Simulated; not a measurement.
# SnRu4: one candidate of a structure search, part 3 of 4

The task: take a trial cell of SnRu4 to zero force and stress.

DFT PBE, scalar-relativistic, plane waves, PAW.

## Step 4: Spin check on a coarse mesh

Input file input.yaml:

```yaml
crystal:
  lattice:
    - [-2.8992931288, 2.8992931288, 2.8992931288]
    - [2.8992931288, -2.8992931288, 2.8992931288]
    - [2.8992931288, 2.8992931288, -2.8992931288]
  atoms:
    - { symbol: Sn, position: [0.0, 0.0, 0.0] }
    - { symbol: Ru, position: [0.5, 0.5, 0.5], spin: 1.0 }
    - { symbol: Ru, position: [0.5, 0.0, 0.0], spin: 1.0 }
    - { symbol: Ru, position: [0.0, 0.0, 0.5], spin: 1.0 }
    - { symbol: Ru, position: [0.0, 0.5, 0.0], spin: 1.0 }
basis:
  ecutwfc: 420
kpoints:
  mp_grid: { grid: [4, 4, 4] }
hamiltonian:
  xc: pbe
scf:
  occupations: { method: gaussian, width: 0.1 }
  lower_state_search: "off"
output:
  forces: true
  stress: true
  eigenvalues: true
  populations: true
magnetization:
  spin_polarized: true
```

On the command line:

```bash
$ dft run input.yaml --threads 1 --pin off --max-ram 2560MiB --backend cpu --events-out ev --progress --plain --runs-dir out
```

Output (excerpt; [...] marks lines left out):

```text
[...]
SCF converged after 20 iterations
Magnetization: 3.1976 μB (40.5988 up, 37.4012 down)
Absolute magnetization: 3.2775 μB (∫|ρ↑−ρ↓|, with the PAW one-centre terms)
Spin contamination: 0.0246 ħ² per cell (⟨S²⟩ above its minimum at these occupations)
[...]
        0.000000       2.029939      -0.000000
       -0.000000      -0.000000       2.029939
  P = ⅓ Tr σ = 2.0299 GPa (20.299 kbar)
--- Band table (eV; the first three rows and the last of 16) ---
[...]
--- Löwdin populations: 5 sites ---
  site symbol       q [e]    m [muB]
     0     Sn     13.9329    -0.0290
     1     Ru     15.9391     0.8110
     2     Ru     15.9391     0.8110
     3     Ru     15.9391     0.8110
     4     Ru     15.9391     0.8110
  spilling = 0.003982 (of n_electrons = 78.000000)
```

It took 24 s on 1 thread of AMD EPYC (Zen 3), shared host; peak memory 0.42 GiB.

Site by site:

```tsv
atom	moment in the atom's sphere (μB)	Löwdin electrons
Sn1	-0.01	13.93
Ru2	0.71	15.94
Ru3	0.71	15.94
Ru4	0.71	15.94
Ru5	0.71	15.94
```

The Löwdin counts miss 0.31 of the 78 electrons, which the atomic orbitals do not span, so they are no charges.

The same cell is solved with trial moments on Ru. The largest site moment that stays is 0.71 μB and the cell's total 3.20 μB. The workflow keeps spin only above 0.25 μB on a site, so spin is kept from here on.

## Step 5: Final relaxation

The end of the coarse run is made exact in the group found at a tolerance of 0.06 Å and reduced to its primitive cell.

Input file input.yaml:

```yaml
crystal:
  lattice:
    - [-2.8992931288, 2.8992931288, 2.8992931288]
    - [2.8992931288, -2.8992931288, 2.8992931288]
    - [2.8992931288, 2.8992931288, -2.8992931288]
  atoms:
    - { symbol: Sn, position: [0.0, 0.0, 0.0] }
    - { symbol: Ru, position: [0.5, 0.5, 0.5], spin: 0.78 }
    - { symbol: Ru, position: [0.5, 0.0, 0.0], spin: 0.78 }
    - { symbol: Ru, position: [0.0, 0.0, 0.5], spin: 0.78 }
    - { symbol: Ru, position: [0.0, 0.5, 0.0], spin: 0.78 }
basis:
  ecutwfc: 420
kpoints:
  mp_grid: { grid: [10, 10, 10] }
hamiltonian:
  xc: pbe
scf:
  occupations: { method: gaussian, width: 0.1 }
output:
  forces: true
  stress: true
  eigenvalues: true
  populations: true
magnetization:
  spin_polarized: true
relax:
  adjacent_minimum: "off"
  f_tol: 0.01
  max_steps: 80
  cell: { stress_tol: 0.05 }
```

On the command line:

```bash
$ dft run input.yaml --threads 1 --pin off --max-ram 2560MiB --backend cpu --events-out ev --progress --plain --runs-dir out
```

Output:

```text
Warning: RAYON_NUM_THREADS=1 ignored (pool sized by the plan → 1); use --threads N
Engine: dft, x86_64-unknown-linux-gnu
Pseudopotentials: kind: paw
Pseudopotential: Sn, paw, valence charge 14, recommended cutoff 420 eV (normal), Sn.paw
Pseudopotential: Ru, paw, valence charge 16, recommended cutoff 420 eV (normal), Ru.paw
Functional definition: PBE
  parameter kappa = 0.804
  parameter beta = 0.06672455060314922
  exchange = pbe_x(kappa = kappa, mu = beta*pi^2/3)
  correlation = pbe_c(beta = beta)
Crystal: 5 atoms, lattice volume = 97.485 Å³
Basis set: ecut = 420 eV, 1865 PW (Γ), exchange–correlation on 72×72×72 points (8 copies of the dense FFT grid, shifted against one another)
Bands: 49, of which v1, the nominal top of the filled ones, is band 39 counted from 1 (38 counted from 0)
Symmetry: 48 space group operations
Space group: Im-3m (ITA 229), of the structure as read, at distance tolerance 4.6e-5 Å
Magnetic group: BNS 229.140 (UNI 1642), of the structure as read, at distance tolerance 4.6e-5 Å
k-points: 47 of 1000
Non-local potential: Sn, projectors of the file, l = 0: 2, l = 1: 2, l = 2: 2, l = 3: 2
Non-local potential: Ru, projectors of the file, l = 0: 3, l = 1: 2, l = 2: 2, l = 3: 1
PAW form: soft (Blöchl's): semilocal exchange-correlation on the pseudo side does not see the compensation charge
PAW one-centre angular grid: Sn, 590 points (default); XC on 64 Gauss nodes
PAW one-centre angular grid: Ru, 590 points (default); XC on 64 Gauss nodes
Initial density: superposition of atomic densities (chi_scale 0.1, normalization cell)
Starting moments: Σ|m| = 3.12 μB on 4 of 5 sites
Initial wavefunctions: pseudopotential atomic-orbital guess
Functional: x = pbe(κ = 0.804, μ = 0.2195149727645171), c = pbe(β = 0.06672455060314922)
SCF iter   1: F=—  HF=-29533.019350 eV  |F-HF|=—  |Δ(HF+E_count)|=         —  Δρ=3.87e-2 (↑3.62e-2 ↓3.87e-2)  dr2=6.32e0  dr2_m=6.31e-2  M=2.886 μB ∫|m|=2.899 μB  β_m=0.30  ethr=3.10e-3  ⟨swp⟩=6.2  Hψ=16415  notcnv=0
Mixer restart at iter 1: flushing history
preconditioner: auto → Kerker (q_TF=auto, 2.629 Å⁻¹)  [metal: Δε(μ)=0.001 eV  Ē_g=9.457 eV  σ=0.100 eV  W_gap=0.01  n_scr=18 (ndim 8)  ℏωp=25.5 eV  f_vac=0.000  D(μ)=9.42/eV (n_scr^D=134)]
spin=Collinear: Kerker preconditioning applied to the charge; magnetization (m = ρ↑ − ρ↓) channel mixes plain (no charge-response kernel on spin).
SCF iter   2: F=—  HF=-29531.342369 eV  |F-HF|=—  |Δ(HF+E_count)|=    1.68e0  Δρ=2.56e-2 (↑2.17e-2 ↓2.56e-2)  dr2=2.47e0  dr2_m=4.09e-2  M=2.933 μB ∫|m|=2.947 μB  β_m=0.54  ethr=3.10e-3  ⟨swp⟩=2.6  Hψ=7130  notcnv=0  defer=207
SCF iter   3: F=—  HF=-29530.584022 eV  |F-HF|=—  |Δ(HF+E_count)|=   7.58e-1  Δρ=6.67e-3 (↑6.67e-3 ↓6.09e-3)  dr2=7.47e-2  dr2_m=1.04e-2  M=3.044 μB ∫|m|=3.066 μB  β_m=0.77  ethr=3.10e-3  ⟨swp⟩=2.0  Hψ=6954  notcnv=0  defer=209
SCF iter   4: F=—  HF=-29530.725914 eV  |F-HF|=—  |Δ(HF+E_count)|=         —  Δρ=1.54e-2 (↑1.49e-2 ↓1.54e-2)  dr2=4.20e-3  dr2_m=2.03e-1  M=4.353 μB ∫|m|=4.397 μB  β_m=1.00  ethr=9.58e-5  ⟨swp⟩=2.1  Hψ=9765  notcnv=0  defer=197
Mixer restart at iter 4: flushing history
SCF iter   5: F=—  HF=-29530.650459 eV  |F-HF|=—  |Δ(HF+E_count)|=   7.55e-2  Δρ=2.82e-3 (↑2.82e-3 ↓2.09e-3)  dr2=1.11e-3  dr2_m=5.17e-3  M=4.515 μB ∫|m|=4.581 μB  β_m=0.77  ethr=6.41e-5  ⟨swp⟩=2.5  Hψ=7484  notcnv=0  defer=197
SCF iter   6: F=—  HF=-29530.651492 eV  |F-HF|=—  |Δ(HF+E_count)|=   1.03e-3  Δρ=1.94e-3 (↑1.94e-3 ↓1.84e-3)  dr2=1.44e-4  dr2_m=3.13e-3  M=4.615 μB ∫|m|=4.689 μB  β_m=0.52  ethr=1.42e-6  ⟨swp⟩=2.2  Hψ=8194  notcnv=0  defer=197
SCF iter   7: F=—  HF=-29530.652013 eV  |F-HF|=—  |Δ(HF+E_count)|=   5.21e-4  Δρ=1.12e-3 (↑1.12e-3 ↓9.35e-4)  dr2=6.54e-5  dr2_m=9.33e-4  M=4.739 μB ∫|m|=4.823 μB  β_m=0.83  ethr=1.84e-7  ⟨swp⟩=3.2  Hψ=9278  notcnv=0  defer=197
SCF iter   8: F=—  HF=-29530.652076 eV  |F-HF|=—  |Δ(HF+E_count)|=   6.25e-5  Δρ=1.77e-4 (↑1.77e-4 ↓1.37e-4)  dr2=1.33e-5  dr2_m=1.75e-5  M=4.879 μB ∫|m|=4.972 μB  β_m=0.91  ethr=8.38e-8  ⟨swp⟩=3.1  Hψ=11100  notcnv=0  defer=197
SCF iter   9: F=—  HF=-29530.652085 eV  |F-HF|=—  |Δ(HF+E_count)|=   9.26e-6  Δρ=5.01e-5 (↑5.01e-5 ↓4.78e-5)  dr2=6.85e-7  dr2_m=2.00e-6  M=4.856 μB ∫|m|=4.947 μB  β_m=0.96  ethr=1.70e-8  ⟨swp⟩=2.4  Hψ=8460  notcnv=0  defer=197
SCF iter  10: F=—  HF=-29530.652085 eV  |F-HF|=—  |Δ(HF+E_count)|=   1.04e-7  Δρ=1.07e-5 (↑9.83e-6 ↓1.07e-5)  dr2=1.55e-7  dr2_m=7.61e-8  M=4.860 μB ∫|m|=4.952 μB  β_m=0.98  ethr=8.78e-10  ⟨swp⟩=2.0  Hψ=8111  notcnv=0  defer=197
SCF iter  11: F=—  HF=-29530.652085 eV  |F-HF|=—  |Δ(HF+E_count)|=   8.21e-9  Δρ=2.45e-6 (↑2.01e-6 ↓2.45e-6)  dr2=2.14e-8  dr2_m=3.45e-10  M=4.861 μB ∫|m|=4.952 μB  β_m=0.95  ethr=1.98e-10  ⟨swp⟩=2.1  Hψ=6941  notcnv=0  defer=197
SCF iter  12: F=-29530.652085 eV  HF=-29530.652085 eV  |F-HF|=4.66e-10  |Δ(HF+E_count)|=  7.79e-10  Δρ=1.19e-6 (↑7.00e-7 ↓1.19e-6)  dr2=1.31e-9  dr2_m=4.86e-10  M=4.860 μB ∫|m|=4.952 μB  ethr=2.74e-11  ⟨swp⟩=8.2  Hψ=16564  notcnv=0
SCF 1 converged in 12 iterations: F = -29530.652085 eV  dr2 = 1.31e-9
relax step   1: F+E_penalty+E_count = -29530.65208509 eV  Δ(F+E_penalty+E_count) = +0.000e0 eV  max|allowed force component| = 2.111e-29 eV/Å  Δτ_max = 0.0000 Å  P = +3.626 GPa  Ω = 97.485 Å³  (12 SCF iters, dr2 threshold 1.00e-7 eV, accepted)
[... 18 lines left out ...]
relax step   2: F+E_penalty+E_count = -29530.68537253 eV  Δ(F+E_penalty+E_count) = -3.329e-2 eV  max|allowed force component| = 1.407e-28 eV/Å  Δτ_max = 0.0000 Å  P = -1.093 GPa  Ω = 102.182 Å³  energy of the carried Pulay correction = -2.759e-3 eV  (9 SCF iters, dr2 threshold 5.00e-7 eV, accepted)
[... 13 lines left out ...]
relax step   3: F+E_penalty+E_count = -29530.68980271 eV  Δ(F+E_penalty+E_count) = -4.430e-3 eV  max|allowed force component| = 2.449e-29 eV/Å  Δτ_max = 0.0000 Å  P = +0.018 GPa  Ω = 101.054 Å³  energy of the carried Pulay correction = -2.108e-3 eV  (8 SCF iters, dr2 threshold 5.00e-7 eV, accepted)
[... 11 lines left out ...]
relax step   4: F+E_penalty+E_count = -29530.69179958 eV  Δ(F+E_penalty+E_count) = -1.997e-3 eV  max|allowed force component| = 2.084e-29 eV/Å  Δτ_max = 0.0000 Å  P = +0.008 GPa  Ω = 101.054 Å³  stress off target by 8.38e-3 GPa  SCF on the basis re-selected at this cell (its energy is not comparable with the rows above)  (6 SCF iters)
basis re-selected at this cell: Δ(F+E_penalty+E_count) = -1.997e-3 eV, ΔP = -0.009 GPa vs the last step (what re-selecting the basis moved, of the pressure what is left beyond the Pulay correction that the steps carried, after the strain that the cell walked since its last selection, with what the two solves' SCF thresholds leave and, on support functions, any second-order correction that the steps lacked; it is no measure of the basis error at this ecutwfc). This SCF's stress stands 8.38e-3 GPa from its target on what of the cell is left free (relax.cell.stress_tol is 5.00e-2 GPa) and its largest allowed force component is 2.08e-29 eV/Å (relax.f_tol is 1.00e-2 eV/Å): within both
SCF converged after 6 iterations
Magnetization: 5.8819 μB (41.9410 up, 36.0590 down)
Absolute magnetization: 6.0080 μB (∫|ρ↑−ρ↓|, with the PAW one-centre terms)
Spin contamination: 0.0474 ħ² per cell (⟨S²⟩ above its minimum at these occupations)
Per-site moments (μB) at R_I (Å): [(-0.009757023214889608, 1.0482211385681675), (1.3003179655956891, 1.0482211385681675), (1.3003179655956878, 1.0482211385681675), (1.3003179655956885, 1.0482211385681675), (1.3003179655956896, 1.0482211385681675)]
Free energy (F): -29530.691800 eV
Harris-Foulkes:  -29530.691800 eV  (|F-HF|=1.09e-11)
Internal energy: -29530.647961 eV  (E = F + TS)
E sigma→0 (E₀):  -29530.669880 eV
Entropy (-TS):   -0.043838 eV (-8.768 meV/atom)
Fermi energy:    14.029455 eV
--- Per-component energies (eV) ---
  E_band       = -782.809243
  E_kinetic    = 2242.973964
  E_local      = -8154.304106  (includes V_loc(G=0)·N_el)
  E_nonlocal   = 1356.987450
  E_hartree    = 3034.771040
  E_xc         = -1136.014362
  E_vxc        = -1041.090402  (∫ρ·V_xc dr)
  E_paw        = -17989.424352  (= ΣΔE_a)
  E_vpaw       = -1256.917714  (= ΣTr[D̂ρ^β])
  E_aug_tail   = -0.000807  (compensation charges beyond the density's cutoff)
  E_ewald      = -8885.636788
  E_smearing   = -0.043838  (= −TS)
  E_closure    = 0.000000  (closes the sum)
  Σ components = -29530.691800   (vs F -29530.691800, Δ=0.00e0)
--- Forces (eV/Å), atoms counted from 1 ---
  atom   1  Sn    -0.00000000     0.00000000     0.00000000
  atom   2  Ru     0.00000000    -0.00000000    -0.00000000
  atom   3  Ru     0.00000000    -0.00000000    -0.00000000
  atom   4  Ru     0.00000000     0.00000000    -0.00000000
  atom   5  Ru     0.00000000    -0.00000000     0.00000000
  max |Σ_I F_I| component: 9.57e-29 eV/Å
--- Stress (GPa, compression-positive) ---
        0.008376       0.000000      -0.000000
        0.000000       0.008376      -0.000000
       -0.000000       0.000000       0.008376
  P = ⅓ Tr σ = 0.0084 GPa (0.084 kbar)
--- Band table (eV; the first three rows and the last of 94) ---
  k-point 0 ↑: bands = ["-58.5789", "-58.5414", "-58.5414", "-58.5414", "-28.7347", "-28.7347", "-28.7347", "-28.6883", "-28.6883", "-28.6883", "-28.5023", "-28.5023", "-28.5023", "-28.4949", "-28.4528", "-28.4528", "-6.8414", "-6.8414", "-6.8414", "-6.6800", "-6.6800", "4.2501", "9.8797", "10.2715", "10.2715", "10.7971", "10.7971", "11.3702", "11.3702", "11.3702", "12.8803", "12.8803", "12.8803", "13.0424", "13.0424", "13.0424", "13.6609", "13.6609", "13.6609", "13.9538", "13.9538", "13.9538", "15.2292", "15.2292", "15.2292", "18.0618", "18.0618", "18.0618", "20.3295"]
[... 3 lines left out ...]
--- Relaxed structure (3 steps of the walk, 3 accepted, 1 SCFs on fresh bases) ---
  F+E_penalty+E_count = -29530.69179958 eV   max|allowed force component| = 2.084e-29 eV/Å   (the final SCF, on the basis selected at the relaxed cell)
  cell:  # Å, volume = 101.0543 Å³
    - [-2.9342582134428485, 2.9342582134428485, 2.9342582134428485]
    - [2.9342582134428485, -2.9342582134428485, 2.9342582134428485]
    - [2.9342582134428485, 2.9342582134428485, -2.9342582134428485]
  atoms:
    - { symbol: Sn, position: [8.649423051752598e-38, 1.2282180731164151e-36, 6.573561518438272e-37] }
    - { symbol: Ru, position: [0.5, 0.5, 0.5] }
    - { symbol: Ru, position: [0.5, 0.0, 0.0] }
    - { symbol: Ru, position: [0.0, 0.0, 0.5] }
    - { symbol: Ru, position: [0.0, 0.5, 0.0] }
--- Löwdin populations: 5 sites ---
  site symbol       q [e]    m [muB]
     0     Sn     14.0084    -0.0246
     1     Ru     15.9134     1.4841
     2     Ru     15.9134     1.4841
     3     Ru     15.9134     1.4841
     4     Ru     15.9134     1.4841
  spilling = 0.004331 (of n_electrons = 78.000000)
```

It took 4.5 min on 1 thread of AMD EPYC (Zen 3), shared host; peak memory 0.65 GiB.

The steps of the relaxation:

| step | E - E(step 1) (eV/cell) | largest force component (eV/Å) | pressure (GPa) | volume (Å³) |
| --- | --- | --- | --- | --- |
| 1 | 0.0000 | 0.0000 | 3.63 | 97.48 |
| 2 | -0.0333 | 0.0000 | -1.09 | 102.18 |
| 3 | -0.0377 | 0.0000 | 0.02 | 101.05 |
| 4 | -0.0397 | 0.0000 | 0.01 | 101.05 |

Step 1 is the start. Step 4 repeats the geometry before it on a plane-wave basis chosen anew for that cell, so its energy need not be comparable with the rows above.

Lengths and angles in the start's conventional setting:

|  | before | after | change |
| --- | --- | --- | --- |
| a (Å) | 5.799 | 5.869 | +1.2 % |
| b (Å) | 5.799 | 5.869 | +1.2 % |
| c (Å) | 5.799 | 5.869 | +1.2 % |
| volume (Å³/atom) | 19.50 | 20.21 | +3.7 % |
| shortest distance (Å) | 2.511 | 2.541 | +1.2 % |
| space group (0.01 Å) | Im-3m | Im-3m | same |

The run keeps the 48 symmetry operations of the start, so it could not have lowered the symmetry.

By site:

```tsv
atom	moment in the atom's sphere (μB)	Löwdin electrons
Sn1	-0.01	14.01
Ru2	1.30	15.91
Ru3	1.30	15.91
Ru4	1.30	15.91
Ru5	1.30	15.91
```

The Löwdin counts miss 0.34 of the 78 electrons, which the atomic orbitals do not span, so they are no charges.

(Continued in part 4 of 4.)
